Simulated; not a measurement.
# Ba2Sc2Os: one candidate structure, part 2 of 2

Where does Ba2Sc2Os go from the start given, Mn2ZnAs2 type (P-3m1, No. 164)?

DFT PBE, scalar-relativistic, plane waves, PAW. The steps go on from the part before.

## 4. Relaxing cell and atoms

Input file input.yaml:

```yaml
crystal:
  lattice:
    - [4.8687606946, 0.0, 0.0]
    - [-2.4343803473, 4.2164704465, 0.0]
    - [0.0, 0.0, 7.5578832425]
  atoms:
    - { symbol: Ba, position: [0.3333333333, 0.6666666667, 0.8516877998] }
    - { symbol: Ba, position: [0.6666666667, 0.3333333333, 0.1483122002] }
    - { symbol: Sc, position: [0.3333333333, 0.6666666667, 0.3550726225] }
    - { symbol: Sc, position: [0.6666666667, 0.3333333333, 0.6449273775] }
    - { symbol: Os, position: [0.0, 0.0, 0.0] }
basis:
  ecutwfc: 420
kpoints:
  mp_grid: { grid: [12, 12, 6] }
hamiltonian:
  xc: pbe
scf:
  occupations: { method: gaussian, width: 0.1 }
output:
  forces: true
  stress: true
  eigenvalues: true
relax:
  adjacent_minimum: "off"
  f_tol: 0.01
  max_steps: 80
  cell: { stress_tol: 0.05 }
```

The run is started by

```console
$ dft run input.yaml --threads 1 --pin off --max-ram 2560MiB --backend cpu --events-out ev --progress --plain --runs-dir out
```

The log of the run, shortened:

```text
Warning: RAYON_NUM_THREADS=1 ignored (pool sized by the plan → 1); use --threads N
[...]
Pseudopotentials: kind: paw
Pseudopotential: Ba, paw, valence charge 10, recommended cutoff 420 eV (normal), Ba.paw
Pseudopotential: Sc, paw, valence charge 11, recommended cutoff 420 eV (normal), Sc.paw
Pseudopotential: Os, paw, valence charge 16, recommended cutoff 420 eV (normal), Os.paw
Functional definition: PBE
[...]
Crystal: 5 atoms, lattice volume = 155.156 Å³
Basis set: ecut = 420 eV, 2995 PW (Γ), exchange–correlation on 72×72×108 points (8 copies of the dense FFT grid, shifted against one another)
Bands: 35, of which v1, the nominal top of the filled ones, is band 29 counted from 1 (28 counted from 0)
Symmetry: 12 space group operations
Space group: P-3m1 (ITA 164), of the structure as read, at distance tolerance 5.4e-5 Å
k-points: 100 of 864
[...]
        0.000000       0.000000      -0.025747
  P = ⅓ Tr σ = -0.0140 GPa (-0.140 kbar)
--- Band table (eV; the first three rows and the last of 100) ---
[...]
--- Relaxed structure (2 steps of the walk, 2 accepted, 1 SCFs on fresh bases) ---
  F+E_penalty+E_count = -27549.82708647 eV   max|allowed force component| = 4.068e-3 eV/Å   (the final SCF, on the basis selected at the relaxed cell)
  cell:  # Å, volume = 155.1327 Å³
    - [4.868402918407656, 3.722731760698795e-33, -1.8613658803493975e-33]
    - [-2.434201459203828, 4.216160603199331, 1.2214613907015849e-32]
    - [-2.8894387869192625e-33, 2.0226071508434837e-32, 7.55787453917052]
  atoms:
    - { symbol: Ba, position: [0.3333333333333333, 0.6666666666666666, 0.8517938314087098] }
    - { symbol: Ba, position: [0.6666666666666666, 0.3333333333333333, 0.14820616859129015] }
    - { symbol: Sc, position: [0.3333333333333333, 0.6666666666666666, 0.3546723039160248] }
    - { symbol: Sc, position: [0.6666666666666666, 0.3333333333333333, 0.645327696083975] }
    - { symbol: Os, position: [1.369558339844979e-36, 7.612725575536698e-37, -1.1476252148366044e-20] }
```

Wall time 1.9 min (1 thread of Arm Neoverse V1, shared host); peak memory 0.68 GiB.

Relaxation path:

| step | E - E(step 1) (eV/cell) | largest force component (eV/Å) | pressure (GPa) | volume (Å³) |
| --- | --- | --- | --- | --- |
| 1 | 0.0000 | 0.0134 | -0.01 | 155.16 |
| 2 | -0.0001 | 0.0041 | -0.01 | 155.13 |
| 3 | -0.0001 | 0.0041 | -0.01 | 155.13 |

Step 1 is the start. Step 3 repeats the geometry before it on a plane-wave basis chosen anew for that cell, so its energy need not be comparable with the rows above.

|  | before | after | change |
| --- | --- | --- | --- |
| a (Å) | 4.869 | 4.868 | 0.0 % |
| b (Å) | 4.869 | 4.868 | 0.0 % |
| c (Å) | 7.558 | 7.558 | 0.0 % |
| volume (Å³/atom) | 31.03 | 31.03 | 0.0 % |
| shortest distance (Å) | 3.026 | 3.026 | 0.0 % |
| space group (0.01 Å) | P-3m1 | P-3m1 | same |

The run keeps the 12 symmetry operations of the start, so it could not have lowered the symmetry.

## 5. Results

The summary covers parts 1 to 2. Changes of volume or cell count from the first structure of part 1.

Formation energies count from the elements, computed with the same settings in runs not shown here.

| quantity | value |
| --- | --- |
| cell | a = 4.868 Å, b = 4.868 Å, c = 7.558 Å, α = 90.00°, β = 90.00°, γ = 120.00° |
| space group | P-3m1 (No. 164) |
| volume | 31.03 Å³/atom |
| gap on the mesh | none (metal) |
| formation energy from the elements | +1.087 eV/atom |

What this shows: The space group stayed P-3m1, and from the first guess the volume went from 29.62 to 31.03 Å³/atom. The formation energy of +1.09 eV/atom is positive, so the elements lie lower than this structure; another structure of the compound can lie lower. Spin-orbit coupling is left out for Os.
